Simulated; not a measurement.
# SnTe3Pt2: what a guessed cell relaxes into, part 3 of 3

Aim: relax a trial structure of SnTe3Pt2 and see where it ends.

DFT PBE, scalar-relativistic, plane waves, PAW.

### 5 Final relaxation

The end of the coarse run is made exact in the group found at a tolerance of 0.06 Å and reduced to its primitive cell.

Contents of input.yaml:

```yaml
crystal:
  lattice:
    - [9.0933566826, 0.0, 0.0]
    - [-4.5466783413, 7.8750778928, 0.0]
    - [0.0, 0.0, 2.8617942491]
  atoms:
    - { symbol: Sn, position: [0.0, 0.0, 0.5] }
    - { symbol: Te, position: [0.5, 0.0, 0.0] }
    - { symbol: Te, position: [0.0, 0.5, 0.0] }
    - { symbol: Te, position: [0.5, 0.5, 0.0] }
    - { symbol: Pt, position: [0.3333333333, 0.6666666667, 0.0] }
    - { symbol: Pt, position: [0.6666666667, 0.3333333333, 0.0] }
basis:
  ecutwfc: 420
kpoints:
  mp_grid: { grid: [6, 6, 14] }
hamiltonian:
  xc: pbe
scf:
  occupations: { method: gaussian, width: 0.1 }
output:
  forces: true
  stress: true
  eigenvalues: true
  write_density: true
  write_potential: true
  elf: true
  volumetric_format: npy
relax:
  adjacent_minimum: "off"
  f_tol: 0.01
  max_steps: 80
  cell: { stress_tol: 0.05 }
```

Started as:

```console
$ dft run input.yaml --threads 1 --pin off --max-ram 2560MiB --backend cpu --events-out ev --progress --plain --runs-dir out
```

What it wrote:

```text
Warning: RAYON_NUM_THREADS=1 ignored (pool sized by the plan → 1); use --threads N
Engine: dft, x86_64-unknown-linux-gnu
Pseudopotentials: kind: paw
Pseudopotential: Sn, paw, valence charge 14, recommended cutoff 420 eV (normal), Sn.paw
Pseudopotential: Te, paw, valence charge 16, recommended cutoff 420 eV (normal), Te.paw
Pseudopotential: Pt, paw, valence charge 18, recommended cutoff 420 eV (normal), Pt.paw
Functional definition: PBE
  parameter kappa = 0.804
  parameter beta = 0.06672455060314922
  exchange = pbe_x(kappa = kappa, mu = beta*pi^2/3)
  correlation = pbe_c(beta = beta)
Crystal: 6 atoms, lattice volume = 204.936 Å³
Basis set: ecut = 420 eV, 4005 PW (Γ), exchange–correlation on 128×128×40 points (8 copies of the dense FFT grid, shifted against one another)
Bands: 59, of which v1, the nominal top of the filled ones, is band 49 counted from 1 (48 counted from 0)
Symmetry: 24 space group operations
Space group: P6/mmm (ITA 191), of the structure as read, at distance tolerance 5.9e-5 Å
k-points: 56 of 504
Non-local potential: Sn, projectors of the file, l = 0: 2, l = 1: 2, l = 2: 2, l = 3: 2
Non-local potential: Te, projectors of the file, l = 0: 2, l = 1: 2, l = 2: 2, l = 3: 2
Non-local potential: Pt, projectors of the file, l = 0: 3, l = 1: 2, l = 2: 2, l = 3: 1
PAW form: soft (Blöchl's): semilocal exchange-correlation on the pseudo side does not see the compensation charge
PAW one-centre angular grid: Sn, 590 points (default); XC on 64 Gauss nodes
PAW one-centre angular grid: Te, 590 points (default); XC on 64 Gauss nodes
PAW one-centre angular grid: Pt, 590 points (default); XC on 64 Gauss nodes
Initial density: superposition of atomic densities (neutral atoms: chi_scale 0, normalization atom), corrected by the library's trained network
Initial wavefunctions: pseudopotential atomic-orbital guess
Functional: x = pbe(κ = 0.804, μ = 0.2195149727645171), c = pbe(β = 0.06672455060314922)
SCF iter   1: F=—  HF=-52008.050117 eV  |F-HF|=—  |Δ(HF+E_count)|=         —  Δρ=6.48e-3  dr2=4.64e-1  ethr=1.77e-3  ⟨swp⟩=7.2  Hψ=13084  notcnv=0  defer=14
preconditioner: auto → LDOS  [metal: Δε(μ)=0.012 eV  Ē_g=7.569 eV  σ=0.100 eV  W_gap=0.07  n_scr=50 (ndim 8)  ℏωp=16.8 eV  f_vac=0.175  D(μ)=4.85/eV (n_scr^D=18)  β→1.0]
SCF iter   2: F=—  HF=-52008.008108 eV  |F-HF|=—  |Δ(HF+E_count)|=   4.20e-2  Δρ=2.24e-3  dr2=1.82e-2  ethr=4.74e-4  ⟨swp⟩=2.0  Hψ=4020  notcnv=0  defer=163
SCF iter   3: F=—  HF=-52008.006531 eV  |F-HF|=—  |Δ(HF+E_count)|=   1.58e-3  Δρ=1.34e-3  dr2=3.64e-3  ethr=1.85e-5  ⟨swp⟩=2.0  Hψ=5755  notcnv=0  defer=163
SCF iter   4: F=—  HF=-52008.005696 eV  |F-HF|=—  |Δ(HF+E_count)|=   8.35e-4  Δρ=2.19e-4  dr2=1.82e-4  ethr=3.71e-6  ⟨swp⟩=2.2  Hψ=5743  notcnv=0  defer=163
SCF iter   5: F=—  HF=-52008.005728 eV  |F-HF|=—  |Δ(HF+E_count)|=   3.15e-5  Δρ=6.16e-5  dr2=3.31e-5  ethr=1.86e-7  ⟨swp⟩=2.0  Hψ=4080  notcnv=0  defer=163
SCF iter   6: F=—  HF=-52008.005744 eV  |F-HF|=—  |Δ(HF+E_count)|=   1.58e-5  Δρ=1.98e-5  dr2=1.18e-6  ethr=3.38e-8  ⟨swp⟩=2.0  Hψ=4364  notcnv=0  defer=163
SCF iter   7: F=—  HF=-52008.005744 eV  |F-HF|=—  |Δ(HF+E_count)|=   6.94e-7  Δρ=8.36e-6  dr2=2.42e-7  ethr=1.02e-10  ⟨swp⟩=17.2  Hψ=25993  notcnv=0
SCF iter   8: F=-52008.005744 eV  HF=-52008.005744 eV  |F-HF|=7.57e-10  |Δ(HF+E_count)|=   1.10e-8  Δρ=2.09e-6  dr2=9.11e-9  ethr=1.02e-10  ⟨swp⟩=9.5  Hψ=20372  notcnv=0
SCF 1 converged in 8 iterations: F = -52008.005744 eV  dr2 = 9.11e-9
relax step   1: F+E_penalty+E_count = -52008.00574435 eV  Δ(F+E_penalty+E_count) = +0.000e0 eV  max|allowed force component| = 9.252e-17 eV/Å  Δτ_max = 0.0000 Å  P = +0.757 GPa  Ω = 204.936 Å³  (8 SCF iters, dr2 threshold 1.00e-7 eV, accepted)
Crystal: 6 atoms, lattice volume = 210.851 Å³
Basis set: ecut = 420 eV, 4053 PW (Γ), exchange–correlation on 128×128×40 points (8 copies of the dense FFT grid, shifted against one another)
Initial density: handed on by an earlier stage of this run
Initial wavefunctions: those handed on with the density
iter 1 solved again at ethr=1.11e-4 eV; its pass at ethr=3.10e-3 eV (dr2=1.09e-1 eV) is discarded
SCF iter   1: F=—  HF=-52008.037228 eV  |F-HF|=—  |Δ(HF+E_count)|=         —  Δρ=3.31e-3  dr2=1.08e-1  ethr=1.11e-4  ⟨swp⟩=1.5  Hψ=14800  notcnv=0
preconditioner: auto → LDOS  [metal: Δε(μ)=0.006 eV  Ē_g=7.362 eV  σ=0.100 eV  W_gap=0.04  n_scr=50 (ndim 8)  ℏωp=16.6 eV  f_vac=0.180  D(μ)=6.40/eV (n_scr^D=44)  β→1.0]
SCF iter   2: F=—  HF=-52008.030428 eV  |F-HF|=—  |Δ(HF+E_count)|=   6.80e-3  Δρ=6.93e-4  dr2=2.53e-3  ethr=1.11e-4  ⟨swp⟩=1.0  Hψ=3304  notcnv=0
SCF iter   3: F=—  HF=-52008.030732 eV  |F-HF|=—  |Δ(HF+E_count)|=   3.04e-4  Δρ=3.93e-4  dr2=4.33e-4  ethr=2.58e-6  ⟨swp⟩=2.0  Hψ=4685  notcnv=0
SCF iter   4: F=—  HF=-52008.030660 eV  |F-HF|=—  |Δ(HF+E_count)|=   7.22e-5  Δρ=1.08e-4  dr2=1.41e-5  ethr=4.42e-7  ⟨swp⟩=2.0  Hψ=4542  notcnv=0
SCF iter   5: F=—  HF=-52008.030672 eV  |F-HF|=—  |Δ(HF+E_count)|=   1.26e-5  Δρ=5.14e-5  dr2=5.25e-6  ethr=1.44e-8  ⟨swp⟩=2.0  Hψ=4779  notcnv=0
SCF iter   6: F=-52008.030674 eV  HF=-52008.030674 eV  |F-HF|=1.16e-7  |Δ(HF+E_count)|=   1.61e-6  Δρ=1.44e-5  dr2=2.39e-7  ethr=6.12e-10  ⟨swp⟩=10.5  Hψ=24480  notcnv=0
SCF 2 converged in 6 iterations: F = -52008.030674 eV  dr2 = 2.39e-7
relax step   2: F+E_penalty+E_count = -52008.03067388 eV  Δ(F+E_penalty+E_count) = -2.493e-2 eV  max|allowed force component| = 1.295e-16 eV/Å  Δτ_max = 0.0000 Å  P = -0.791 GPa  Ω = 210.851 Å³  energy of the carried Pulay correction = -1.099e-3 eV  (6 SCF iters, dr2 threshold 6.00e-7 eV, accepted)
Crystal: 6 atoms, lattice volume = 206.709 Å³
iter 1 solved again at ethr=3.57e-5 eV; its pass at ethr=3.10e-3 eV (dr2=3.50e-2 eV) is discarded
SCF iter   1: F=—  HF=-52008.041086 eV  |F-HF|=—  |Δ(HF+E_count)|=         —  Δρ=1.75e-3  dr2=3.55e-2  ethr=3.57e-5  ⟨swp⟩=1.4  Hψ=14439  notcnv=0
preconditioner: auto → LDOS  [metal: Δε(μ)=0.007 eV  Ē_g=7.427 eV  σ=0.100 eV  W_gap=0.04  n_scr=44 (ndim 8)  ℏωp=16.7 eV  f_vac=0.172  D(μ)=6.52/eV (n_scr^D=44)  β→1.0]
SCF iter   2: F=—  HF=-52008.039031 eV  |F-HF|=—  |Δ(HF+E_count)|=   2.05e-3  Δρ=4.29e-4  dr2=4.29e-4  ethr=3.57e-5  ⟨swp⟩=1.0  Hψ=3304  notcnv=0
SCF iter   3: F=—  HF=-52008.039021 eV  |F-HF|=—  |Δ(HF+E_count)|=   1.01e-5  Δρ=2.55e-4  dr2=1.37e-4  ethr=4.38e-7  ⟨swp⟩=2.0  Hψ=6054  notcnv=0
SCF iter   4: F=—  HF=-52008.038990 eV  |F-HF|=—  |Δ(HF+E_count)|=   3.14e-5  Δρ=3.21e-5  dr2=2.09e-6  ethr=1.40e-7  ⟨swp⟩=2.0  Hψ=5894  notcnv=0
SCF iter   5: F=-52008.038991 eV  HF=-52008.038991 eV  |F-HF|=3.43e-8  |Δ(HF+E_count)|=   7.49e-7  Δρ=1.03e-5  dr2=2.11e-7  ethr=6.12e-10  ⟨swp⟩=13.3  Hψ=25479  notcnv=0
SCF 3 converged in 5 iterations: F = -52008.038991 eV  dr2 = 2.11e-7
relax step   3: F+E_penalty+E_count = -52008.03899062 eV  Δ(F+E_penalty+E_count) = -8.317e-3 eV  max|allowed force component| = 6.476e-17 eV/Å  Δτ_max = 0.0000 Å  P = +0.175 GPa  Ω = 206.709 Å³  energy of the carried Pulay correction = -3.935e-4 eV  (5 SCF iters, dr2 threshold 6.00e-7 eV, accepted)
[... 10 lines left out ...]
relax step   4: F+E_penalty+E_count = -52008.04003605 eV  Δ(F+E_penalty+E_count) = -1.045e-3 eV  max|allowed force component| = 1.095e-16 eV/Å  Δτ_max = 0.0000 Å  P = -0.012 GPa  Ω = 207.470 Å³  energy of the carried Pulay correction = -5.148e-4 eV  (5 SCF iters, dr2 threshold 2.23e-7 eV, accepted)
[... 11 lines left out ...]
relax step   5: F+E_penalty+E_count = -52008.04006951 eV  Δ(F+E_penalty+E_count) = -3.346e-5 eV  max|allowed force component| = 1.295e-16 eV/Å  Δτ_max = 0.0000 Å  P = -0.001 GPa  Ω = 207.424 Å³  energy of the carried Pulay correction = -5.050e-4 eV  (6 SCF iters, dr2 threshold 6.81e-9 eV, accepted)
Initial wavefunctions: pseudopotential atomic-orbital guess (no wavefunctions were taken with the density)
iter 1 solved again at ethr=3.46e-7 eV; its pass at ethr=3.10e-3 eV (dr2=3.40e-4 eV) is discarded
SCF iter   1: F=—  HF=-52008.039900 eV  |F-HF|=—  |Δ(HF+E_count)|=         —  Δρ=9.99e-5  dr2=6.60e-7  ethr=3.46e-7  ⟨swp⟩=3.8  Hψ=21296  notcnv=0
preconditioner: auto → LDOS  [metal: Δε(μ)=0.003 eV  Ē_g=7.423 eV  σ=0.100 eV  W_gap=0.02  n_scr=50 (ndim 8)  ℏωp=16.7 eV  f_vac=0.175  D(μ)=6.63/eV (n_scr^D=44)  β→1.0]
SCF iter   2: F=—  HF=-52008.040505 eV  |F-HF|=—  |Δ(HF+E_count)|=   6.05e-4  Δρ=6.59e-6  dr2=6.10e-8  ethr=6.73e-10  ⟨swp⟩=2.8  Hψ=6512  notcnv=0
SCF iter   3: F=—  HF=-52008.040505 eV  |F-HF|=—  |Δ(HF+E_count)|=   5.30e-8  Δρ=2.14e-6  dr2=7.89e-9  ethr=6.23e-11  ⟨swp⟩=2.0  Hψ=6019  notcnv=0
SCF iter   4: F=—  HF=-52008.040505 eV  |F-HF|=—  |Δ(HF+E_count)|=   3.35e-8  Δρ=3.97e-7  dr2=4.60e-10  ethr=8.06e-12  ⟨swp⟩=2.0  Hψ=5702  notcnv=0
SCF iter   5: F=—  HF=-52008.040505 eV  |F-HF|=—  |Δ(HF+E_count)|=   1.37e-9  Δρ=1.94e-7  dr2=1.51e-10  ethr=1.00e-12  ⟨swp⟩=9.9  Hψ=18476  notcnv=0
SCF iter   6: F=-52008.040505 eV  HF=-52008.040505 eV  |F-HF|=7.28e-12  |Δ(HF+E_count)|=  2.91e-11  Δρ=6.41e-8  dr2=1.28e-11  ethr=1.00e-12  ⟨swp⟩=6.0  Hψ=14326  notcnv=0
SCF 6 converged in 6 iterations: F = -52008.040505 eV  dr2 = 1.28e-11
relax step   6: F+E_penalty+E_count = -52008.04050484 eV  Δ(F+E_penalty+E_count) = -4.353e-4 eV  max|allowed force component| = 1.203e-16 eV/Å  Δτ_max = 0.0000 Å  P = -0.003 GPa  Ω = 207.424 Å³  stress off target by 9.38e-3 GPa  SCF on the basis re-selected at this cell (its energy is not comparable with the rows above)  (6 SCF iters)
basis re-selected at this cell: Δ(F+E_penalty+E_count) = -4.353e-4 eV, ΔP = -0.003 GPa vs the last step (what re-selecting the basis moved, of the pressure what is left beyond the Pulay correction that the steps carried, after the strain that the cell walked since its last selection, with what the two solves' SCF thresholds leave and, on support functions, any second-order correction that the steps lacked; it is no measure of the basis error at this ecutwfc). This SCF's stress stands 9.38e-3 GPa from its target on what of the cell is left free (relax.cell.stress_tol is 5.00e-2 GPa) and its largest allowed force component is 1.20e-16 eV/Å (relax.f_tol is 1.00e-2 eV/Å): within both
SCF converged after 6 iterations
Free energy (F): -52008.040505 eV
Harris-Foulkes:  -52008.040505 eV  (|F-HF|=7.28e-12)
Internal energy: -52008.007375 eV  (E = F + TS)
E sigma→0 (E₀):  -52008.023940 eV
Entropy (-TS):   -0.033130 eV (-5.522 meV/atom)
Fermi energy:    7.910185 eV
--- Per-component energies (eV) ---
  E_band       = -1753.453879
  E_kinetic    = 2002.591090
  E_local      = -13234.586853  (includes V_loc(G=0)·N_el)
  E_nonlocal   = -561.284946
  E_hartree    = 6560.737003
  E_xc         = -1275.451835
  E_vxc        = -1008.837421  (∫ρ·V_xc dr)
  E_paw        = -37031.690087  (= ΣΔE_a)
  E_vpaw       = -2072.809730  (= ΣTr[D̂ρ^β])
  E_aug_tail   = -0.000210  (compensation charges beyond the density's cutoff)
  E_ewald      = -8468.321536
  E_smearing   = -0.033130  (= −TS)
  E_closure    = -0.000000  (closes the sum)
  Σ components = -52008.040505   (vs F -52008.040505, Δ=0.00e0)
--- Forces (eV/Å), atoms counted from 1 ---
  atom   1  Sn     0.00000000    -0.00000000     0.00000000
  atom   2  Te     0.00000000    -0.00000000     0.00000000
  atom   3  Te     0.00000000     0.00000000     0.00000000
  atom   4  Te     0.00000000    -0.00000000     0.00000000
  atom   5  Pt    -0.00000000     0.00000000     0.00000000
  atom   6  Pt     0.00000000    -0.00000000    -0.00000000
  max |Σ_I F_I| component: 9.25e-18 eV/Å
--- Stress (GPa, compression-positive) ---
       -0.000173       0.000000      -0.000000
       -0.000000      -0.000173       0.000000
       -0.000000       0.000000      -0.009382
  P = ⅓ Tr σ = -0.0032 GPa (-0.032 kbar)
--- Band table (eV; the first three rows and the last of 56) ---
  k-point 0: bands = ["-89.9802", "-89.9802", "-44.3179", "-44.3179", "-44.3163", "-44.3163", "-44.0336", "-44.0335", "-29.4901", "-29.4874", "-29.4874", "-29.3706", "-29.3706", "-29.3702", "-29.2878", "-29.2878", "-29.2877", "-29.2531", "-29.2504", "-29.2504", "-29.2474", "-29.2474", "-29.2471", "-13.9231", "-13.7092", "-13.7092", "-13.5733", "-13.5733", "-5.1118", "-4.6772", "-4.6772", "-0.1848", "1.0492", "2.8225", "2.8225", "3.6982", "3.8550", "4.0588", "4.0588", "5.1516", "5.1516", "5.6540", "6.3105", "6.3105", "6.4559", "6.4559", "7.1776", "7.3863", "7.3863", "8.4228", "8.4228", "11.5252", "11.5252", "11.5790", "12.1112", "12.8241", "12.8241", "13.4739", "13.4739"]
  k-point 1: bands = ["-89.9800", "-89.9800", "-44.3173", "-44.3173", "-44.3158", "-44.3158", "-44.0401", "-44.0401", "-29.4830", "-29.4802", "-29.4802", "-29.3728", "-29.3728", "-29.3724", "-29.2900", "-29.2900", "-29.2899", "-29.2524", "-29.2499", "-29.2499", "-29.2472", "-29.2472", "-29.2469", "-13.8996", "-13.7082", "-13.7082", "-13.5819", "-13.5819", "-5.0291", "-4.5958", "-4.5958", "-0.0951", "1.1344", "2.8629", "2.8629", "3.8348", "3.9664", "4.1227", "4.1227", "5.1565", "5.1565", "5.7344", "6.1958", "6.1958", "6.3637", "6.3637", "7.2065", "7.4888", "7.4888", "8.4962", "8.4962", "11.3040", "11.4494", "11.4494", "11.6616", "12.1361", "12.1361", "13.5856", "13.5856"]
  k-point 2: bands = ["-89.9793", "-89.9793", "-44.3158", "-44.3158", "-44.3142", "-44.3142", "-44.0584", "-44.0583", "-29.4630", "-29.4601", "-29.4601", "-29.3790", "-29.3790", "-29.3786", "-29.2961", "-29.2961", "-29.2960", "-29.2503", "-29.2483", "-29.2483", "-29.2463", "-29.2463", "-29.2463", "-13.8333", "-13.7057", "-13.7057", "-13.6060", "-13.6060", "-4.7835", "-4.3532", "-4.3532", "0.1754", "1.3748", "2.9782", "2.9782", "4.2161", "4.3008", "4.3008", "4.3025", "5.1437", "5.1437", "5.9023", "5.9023", "5.9709", "6.1555", "6.1555", "7.2817", "7.7585", "7.7585", "8.7042", "8.7042", "9.6996", "10.1084", "10.1084", "11.9034", "12.1030", "12.1030", "13.9021", "13.9021"]
  k-point 55: bands = ["-89.9755", "-89.9755", "-44.3065", "-44.3058", "-44.3058", "-44.3050", "-44.1641", "-44.1641", "-29.4150", "-29.4148", "-29.4148", "-29.3533", "-29.3533", "-29.3511", "-29.3316", "-29.3316", "-29.3316", "-29.2438", "-29.2435", "-29.2435", "-29.2277", "-29.2277", "-29.2271", "-13.7441", "-13.7441", "-13.6905", "-13.6905", "-13.4392", "-2.1810", "-2.1810", "-1.9169", "2.0603", "2.1623", "2.1623", "3.4230", "3.4230", "3.7790", "3.9104", "4.5173", "4.9873", "5.0141", "5.0141", "5.5179", "5.6634", "5.7875", "5.7875", "7.9989", "7.9989", "8.3336", "8.3402", "9.2788", "9.2788", "10.1794", "10.1794", "10.3683", "10.3683", "12.7986", "13.5407", "13.5407"]
--- Relaxed structure (5 steps of the walk, 5 accepted, 1 SCFs on fresh bases) ---
  F+E_penalty+E_count = -52008.04050484 eV   max|allowed force component| = 1.203e-16 eV/Å   (the final SCF, on the basis selected at the relaxed cell)
  cell:  # Å, volume = 207.4244 Å³
    - [9.0400622950462, 1.7814616304638482e-34, 7.178642076853408e-34]
    - [-4.5200311475231, 7.828923599303864, -2.6246317689598347e-34]
    - [-1.5580754268134038e-34, 3.505669710330159e-35, 2.9308009442604996]
  atoms:
    - { symbol: Sn, position: [2.5677061025751945e-34, -1.4537740088597394e-34, 0.5] }
    - { symbol: Te, position: [0.5, 8.287870517798515e-35, 5.584798292448814e-35] }
    - { symbol: Te, position: [-2.7755575615628914e-17, 0.49999999999999994, -2.8484808027176166e-34] }
    - { symbol: Te, position: [0.5, 0.49999999999999994, -2.3297254801554258e-34] }
    - { symbol: Pt, position: [0.3333333333333333, 0.6666666666666667, -3.037756393382208e-36] }
    - { symbol: Pt, position: [0.6666666666666667, 0.33333333333333326, -2.1614805106757967e-34] }
```

It took 6.5 min on 1 thread of Intel Xeon at 2.70GHz, shared host; peak memory 0.82 GiB.

Relaxation path:

```csv
step,energy from step 1 (eV/cell),largest force component (eV/Å),pressure (GPa),volume (Å³)
1,0.0000,0.0000,0.76,204.94
2,-0.0249,0.0000,-0.79,210.85
3,-0.0332,0.0000,0.17,206.71
4,-0.0343,0.0000,-0.01,207.47
5,-0.0343,0.0000,0.00,207.42
6,-0.0348,0.0000,0.00,207.42
```

Step 1 is the start. Step 6 repeats the geometry before it on a plane-wave basis chosen anew for that cell, so its energy need not be comparable with the rows above.

|  | before | after | change |
| --- | --- | --- | --- |
| a (Å) | 9.093 | 9.040 | -0.6 % |
| b (Å) | 9.093 | 9.040 | -0.6 % |
| c (Å) | 2.862 | 2.931 | +2.4 % |
| volume (Å³/atom) | 34.16 | 34.57 | +1.2 % |
| shortest distance (Å) | 2.625 | 2.610 | -0.6 % |
| space group (0.01 Å) | P6/mmm | P6/mmm | same |

The run keeps the 24 symmetry operations of the start, so it could not have lowered the symmetry.

Density in a lattice plane of the grid's cell (edges 9.04 and 9.04 Å, at 0.000 of the third edge), which holds Te and Pt.

Values in e/Å³, 12 rows by 12 columns:
```
 0.16  0.06  0.02  0.04  0.26  1.59  1.78  0.26  0.04  0.02  0.06  0.16
 0.04  0.02  0.02  0.06  0.27  0.54  0.27  0.06  0.02  0.02  0.04  0.06
 0.02  0.04  0.06  0.25  2.88  2.71  0.23  0.06  0.04  0.02  0.02  0.02
 0.15  0.26  0.27  2.88 11.64  2.82  0.27  0.26  0.14  0.04  0.02  0.04
 1.78  1.59  0.54  2.71  2.82  0.54  1.78  1.59  0.26  0.06  0.06  0.26
17.56  1.78  0.27  0.23  0.27  1.78 17.56  1.78  0.27  0.23  0.27  1.78
 1.78  0.26  0.06  0.06  0.26  1.59  1.78  0.54  2.82  2.71  0.54  1.59
 0.15  0.04  0.02  0.04  0.14  0.26  0.27  2.82 11.64  2.88  0.27  0.26
 0.02  0.02  0.02  0.02  0.04  0.06  0.23  2.71  2.88  0.25  0.06  0.04
 0.04  0.06  0.04  0.02  0.02  0.06  0.27  0.54  0.27  0.06  0.02  0.02
 0.16  0.16  0.06  0.02  0.04  0.26  1.78  1.59  0.26  0.04  0.02  0.06
 0.28  0.16  0.04  0.02  0.15  1.78 17.56  1.78  0.15  0.02  0.04  0.16
```
Columns run along the first of these edges and rows up along the second, over one cell in 12 and 12 even steps from the bottom left corner. Atoms in the plane (fractional): Te at (0.50, 0.00), Te at (1.00, 0.50), Te at (0.50, 0.50), Pt at (0.33, 0.67), Pt at (0.67, 0.33).

ELF in the same plane.

Ten even steps from '0' (0.02) to '9' (0.79):
```
554310179730047961013555
543100268654578510023455
321000245655553000013444
100001233333321000001222
012222236663222221000000
688643478873346885100002
998753688853578997200149
655654677546556796201488
003553443454003674223674
404643234640404643234640
047632247630045434435530
688410269765564577645655
994100279987535888635789
620000158864337887434688
000000012222236663222221
122210000012333333210000
344431000035555654200012
555432001587545686200134
555531016974003797101345
555420049850405894002455
```
Columns run along the first of these edges and rows up along the second, over one cell in 24 and 20 even steps from the bottom left corner. Atoms in the plane (fractional): Te at (0.50, 0.00), Te at (1.00, 0.50), Te at (0.50, 0.50), Pt at (0.33, 0.67), Pt at (0.67, 0.33).

Both are smooth fields of the valence electrons: close to the nuclei they are not physical.

The highest ELF values outside the cores: 0.80 beside Te, off the lines to its neighbours, 1.4 Å from Te; 0.53 on the Te–Te line, 1.4 Å from Te; 0.48 on the Sn–Sn line, 1.5 Å from Sn.

### 6 Outcome

What follows sums up all 3 parts. Changes of volume or cell count from the first structure of part 1.

```
                              quantity                                                                       value
symmetry at the end (tolerance 0.05 Å)                                                space group P6/mmm (No. 191)
                     conventional cell  a = 9.040 Å, b = 9.040 Å, c = 2.931 Å, α = 90.00°, β = 90.00°, γ = 120.00°
                                volume                                                               34.57 Å³/atom
     energy over the elements, grey Sn                                                               +0.35 eV/atom
                       gap on the mesh                                                                none (metal)
```

The space group P6/mmm (No. 191) is kept, and the volume per atom grows by 12.3 % from the first guess. With a positive formation energy it can't be a ground state. No finished test with a distortion of lower symmetry is shown, so the end may be a saddle point. The runs treat Pt, Te without spin-orbit coupling.
